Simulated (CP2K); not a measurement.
**CH6FGaSi (SMILES C[SiH2][GaH][F]) at GFN2-xTB**

Aim: the vertical electron affinity of CH6FGaSi at GFN2-xTB, from 2 runs. 

The calculation is run with CP2K 2026.2.

1 further run of the same task is left out (it didn't finish).

### Step 1. The structure to begin with

The species is CH6FGaSi (10 atoms), meant as a singlet with charge 0. As SMILES, `C[SiH2][GaH][F]`. The shape comes from GFN2-xTB, which is rough for such elements, and wasn't checked as a minimum. This is one conformer, not always the lowest.

Bond lengths: C1–Si2 1.907 Å, Si2–Ga3 2.423 Å, Ga3–F4 1.774 Å, C1–H5 1.086 Å, C1–H6 1.088 Å, C1–H7 1.088 Å, Si2–H8 1.478 Å, Si2–H9 1.478 Å, Ga3–H10 1.615 Å. Some angles: C1–Si2–Ga3 106.8°, Si2–Ga3–F4 119.1°, C1–Si2–H8 109.9°, C1–Si2–H9 109.8°, Ga3–Si2–H8 111.0°, Ga3–Si2–H9 111.5°, Si2–C1–H5 111.9°, Si2–C1–H6 110.8°, Si2–C1–H7 110.9°, Si2–Ga3–H10 136.5°.

### Step 2. The energy at GFN2-xTB

gas.inp reads:

```
&GLOBAL
 PROJECT gas
 RUN_TYPE ENERGY
 PRINT_LEVEL MEDIUM
&END GLOBAL

&FORCE_EVAL
 METHOD QUICKSTEP
 &DFT
  CHARGE 0
  MULTIPLICITY 1
  &QS
   METHOD XTB
   EPS_DEFAULT 1.0E-10
   &XTB
    GFN_TYPE TBLITE
    &TBLITE
     METHOD GFN2
    &END TBLITE
    CHECK_ATOMIC_CHARGES F
   &END XTB
  &END QS
  &POISSON
   PERIODIC NONE
   POISSON_SOLVER ANALYTIC
  &END POISSON
  &SCF
   SCF_GUESS ATOMIC
   EPS_SCF 1.0E-07
   MAX_SCF 150
   ADDED_MOS 2
   &DIAGONALIZATION
    ALGORITHM STANDARD
   &END DIAGONALIZATION
   &MIXING
    METHOD DIRECT_P_MIXING
    ALPHA 0.4
   &END MIXING
   &SMEAR ON
    METHOD FERMI_DIRAC
    ELECTRONIC_TEMPERATURE [K] 300
   &END SMEAR
  &END SCF
  &PRINT
   &MOMENTS
    PERIODIC F
    REFERENCE COM
    MAX_MOMENT 1
   &END MOMENTS
   &MO ON
    ENERGIES T
    OCCUPATION_NUMBERS T
    NDIGITS 6
    &EACH
     QS_SCF 0
    &END EACH
    ADD_LAST NUMERIC
   &END MO
   &HIRSHFELD OFF
   &END HIRSHFELD
  &END PRINT
 &END DFT
 &SUBSYS
  &CELL
   ABC [angstrom] 11.8 14 10.4
   PERIODIC NONE
  &END CELL
  &COORD
   C      0.347620     1.572960     0.113860
   Si    -0.869200     0.109590    -0.004680
   Ga     0.471080    -1.903360    -0.155830
   F     -0.324580    -3.483670    -0.020570
   H     -0.169090     2.526200     0.170930
   H      1.003540     1.602140    -0.753890
   H      0.977680     1.482390     0.996440
   H     -1.736510     0.079070     1.191970
   H     -1.735610     0.273790    -1.191390
   H      2.035060    -2.259120    -0.346850
  &END COORD
  &TOPOLOGY
   &CENTER_COORDINATES
   &END CENTER_COORDINATES
  &END TOPOLOGY
 &END SUBSYS
&END FORCE_EVAL
```

The run is started by

```
$ OMP_NUM_THREADS=1 cp2k.psmp -i gas.inp -o gas.out
```

Standard output:

```text
CP2K| version string:                                       CP2K version 2026.2
[...]
 GLOBAL| Method name                                                        CP2K
[...]
 GLOBAL| Run type                                                         ENERGY
[...]
                             - Atoms:                                         10
[...]
                             - Spherical basis functions:                     32
[...]
 Number of electrons:                                                         24
[...]
  *** SCF run converged in    21 steps ***
[...]
  Fermi energy:                                                -0.27060569615508
[...]
 TB_DIPOLE| Moment [Debye]         -1.16383185       4.79610356       0.07937201
 TB_DIPOLE| Derivative [a.u.]       0.00000000       0.00000000       0.00000000
[...]
 ENERGY| Total FORCE_EVAL ( QS ) energy [hartree]            -12.921595080091128
[...]
```

Run time: 1.1 s. Hardware: 1 thread of AMD EPYC 7R43 (Zen 3), shared host; peak memory 0.18 GiB.

### Step 3. The doublet anion

job.inp reads:

```
&GLOBAL
 PROJECT job
 RUN_TYPE ENERGY
 PRINT_LEVEL MEDIUM
&END GLOBAL

&FORCE_EVAL
 METHOD QS
 &DFT
  CHARGE -1
  MULTIPLICITY 2
  LSD T
  &QS
   METHOD XTB
   EPS_DEFAULT 1.0E-10
   &XTB
    GFN_TYPE TBLITE
    &TBLITE
     METHOD GFN2
    &END TBLITE
    CHECK_ATOMIC_CHARGES F
   &END XTB
  &END QS
  # no periodic images
  &POISSON
   PERIODIC NONE
   POISSON_SOLVER ANALYTIC
  &END POISSON
  # self-consistent field
  &SCF
   SCF_GUESS ATOMIC
   EPS_SCF 1.0E-07
   MAX_SCF 150
   ADDED_MOS 4
   &DIAGONALIZATION
    ALGORITHM STANDARD
   &END DIAGONALIZATION
   &MIXING
    METHOD DIRECT_P_MIXING
    ALPHA 0.4
   &END MIXING
   &SMEAR ON
    METHOD FERMI_DIRAC
    ELECTRONIC_TEMPERATURE [K] 300
   &END SMEAR
  &END SCF
  # extra output
  &PRINT
   &MOMENTS
    PERIODIC F
    REFERENCE COM
    MAX_MOMENT 1
   &END MOMENTS
   &MO ON
    ENERGIES T
    OCCUPATION_NUMBERS T
    NDIGITS 6
    &EACH
     QS_SCF 0
    &END EACH
    ADD_LAST NUMERIC
   &END MO
   &HIRSHFELD OFF
   &END HIRSHFELD
  &END PRINT
 &END DFT
 # structure
 &SUBSYS
  &CELL
   ABC [angstrom] 11.8 14 10.4
   PERIODIC NONE
  &END CELL
  &COORD
   C      0.347620     1.572960     0.113860
   Si    -0.869200     0.109590    -0.004680
   Ga     0.471080    -1.903360    -0.155830
   F     -0.324580    -3.483670    -0.020570
   H     -0.169090     2.526200     0.170930
   H      1.003540     1.602140    -0.753890
   H      0.977680     1.482390     0.996440
   H     -1.736510     0.079070     1.191970
   H     -1.735610     0.273790    -1.191390
   H      2.035060    -2.259120    -0.346850
  &END COORD
  &TOPOLOGY
   &CENTER_COORDINATES
   &END CENTER_COORDINATES
  &END TOPOLOGY
 &END SUBSYS
&END FORCE_EVAL
```

The run is started by

```
$ OMP_NUM_THREADS=1 cp2k.psmp job.inp > job.out
```

Standard output:

```text
CP2K| version string:                                       CP2K version 2026.2
[...]
 GLOBAL| Method name                                                        CP2K
[...]
 GLOBAL| Run type                                                         ENERGY
[...]
                             - Atoms:                                         10
[...]
                             - Spherical basis functions:                     32
[...]
 Number of electrons:                                                         13
[...]
  *** SCF run converged in    18 steps ***
[...]
  Fermi energy:                                                -0.03928775788775
[...]
 TB_DIPOLE| Moment [Debye]         -1.30237456       1.52313153       0.06807973
 TB_DIPOLE| Derivative [a.u.]       0.00000000       0.00000000       0.00000000
[...]
 ENERGY| Total FORCE_EVAL ( QS ) energy [hartree]            -13.063084790457770
[...]
```

It took 1.1 s on 1 thread of AMD EPYC 7R43 (Zen 3), shared host; peak memory 0.18 GiB.

### Step 4. Outcome

At GFN2-xTB:

```
                                                   quantity         value
                             singlet CH6FGaSi: total energy  -12.92160 Eh
singlet CH6FGaSi: dipole moment (from atomic charges alone)        4.94 D
                              singlet CH6FGaSi: HOMO energy     -10.38 eV
                              singlet CH6FGaSi: LUMO energy      -6.47 eV
                            singlet CH6FGaSi: HOMO–LUMO gap       3.91 eV
                                doublet anion: total energy  -13.06308 Eh
          doublet anion: HOMO energy (highest over α and β)      -1.24 eV
           doublet anion: LUMO energy (lowest over α and β)      -0.90 eV
          vertical electron affinity (to the doublet anion)      3.850 eV
```

In words: At fixed nuclei the extra electron is bound by 3.85 eV (371 kJ/mol). A minimal valence basis can't be trusted even for the sign of an electron affinity. xTB total energies overstate such differences by several eV unless an empirical shift is taken off; none is applied here. The dipole (singlet CH6FGaSi) comes from point charges on the atoms alone, without atomic dipoles, so it is partial.
